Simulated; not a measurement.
This script for a single point in a Gaussian basis of C2H5NSSi, SMILES N[SiH2]C1=CS1 with the DFT code, driven from Python holds a mistake.

`run_energy.py`
```python
"""Single point of C2H5NSSi."""

import json

import dft

BASIS = "def2-SVP"
LEVEL = "rpa"


def main() -> None:
    molecule = (
        dft.Crystal.molecule()
        .atom("N", (-0.8559, 0.2636, 1.4872))
        .atom("Si", (-0.3477, 0.7575, -0.0651))
        .atom("C", (0.5807, -0.4522, -0.8034))
        .atom("C", (1.6772, -1.286, -0.7665))
        .atom("S", (0.7417, -1.3547, -2.2403))
        .atom("H", (-1.5355, -0.4666, 1.3732))
        .atom("H", (-1.4412, 1.0694, 1.8536))
        .atom("H", (-1.54, 1.0771, -0.8257))
        .atom("H", (0.3832, 2.0502, 0.18))
        .atom("H", (2.4207, -1.7093, -0.1903))
    )

    job = (
        molecule.calculation()
        .basis(gaussian=BASIS)
        .correlation(LEVEL)
    )
    result = job.run()
    rep = result.report

    print(f"E = {rep['free_energy_ev']:.6f} eV = {rep['free_energy_ev'] / 27.211386246:.7f} Ha")
    print("converged:", rep.converged, " doubts:", rep["published_state_doubts"] or "none")

    parts = rep["correlation"]
    for name in ("random_phase", "coupled_cluster", "perturbative"):
        if name in parts:
            print(f"{name:16s} {parts[name]['energy']['hartree']:12.7f} Ha")
    if "second_order" in parts:
        pair = parts["second_order"]
        print(f"MP2 same spin {pair['same_spin']['hartree']:.7f} Ha, opposite spin {pair['opposite_spin']['hartree']:.7f} Ha")

    field = rep["mean_field"]
    print("<S^2> =", round(abs(field["state"]["spin_squared"]), 4), " all-electron relativity setting:", field["relativity"])
    print("passes:", field["passes"])
    if "symmetry" in field:
        print("occupied orbitals by irrep:", field["symmetry"]["occupied"])
    with open("c2h5nssi.json", "w") as handle:
        json.dump({k: rep[k] for k in ("free_energy_ev", "reference_energy_ev", "n_occupied", "n_virtual")}, handle, indent=1)


if __name__ == "__main__":
    main()
```

```console
$ python run_energy.py
E = -22309.671160 eV = -819.8652931 Ha
Traceback (most recent call last):
  File "run_energy.py", line 55, in <module>
    main()
    ~~~~^^
  File "run_energy.py", line 35, in main
    print("converged:", rep.converged, " doubts:", rep["published_state_doubts"] or "none")
                        ^^^^^^^^^^^^^
AttributeError: 'dict' object has no attribute 'converged'
```

Why does it end like this?

The fault: the report is a dict and is read by key. The change:

```diff
--- before
+++ after
@@ -34,3 +34,3 @@
     print(f"E = {rep['free_energy_ev']:.6f} eV = {rep['free_energy_ev'] / 27.211386246:.7f} Ha")
-    print("converged:", rep.converged, " doubts:", rep["published_state_doubts"] or "none")
+    print("converged:", rep["converged"], " doubts:", rep["published_state_doubts"] or "none")
```

After the fix:

```console
$ python run_energy.py
E = -22309.671160 eV = -819.8652931 Ha
converged: True  doubts: none
random_phase       -0.7505723 Ha
<S^2> = 0.0  all-electron relativity setting: none
passes: {'evaluations': 14, 'products': 38}
occupied orbitals by irrep: [{'A': 27}, {'A': 27}]
```

`c2h5nssi.json`, as written:
```json
{
 "free_energy_ev": -22309.67116021879,
 "reference_energy_ev": -22289.247046779587,
 "n_occupied": [
  14,
  14
 ],
 "n_virtual": [
  76,
  76
 ]
}
```

Notes:
- Total energies depend on the basis set; only differences at equal settings carry meaning.
- The geometry is a force-field or estimated start, not a minimum of this method, and the basis set is short of its limit.
- S² is that of the Hartree-Fock reference.
- Finished in 2.9 s on 1 thread of Arm Neoverse V2, with other jobs on the host, peak memory 0.26 GiB.

(A comment or docstring line of the script was reworded after the run, the code is as it ran; lines on the test bed's own set-up are left out of the output.)
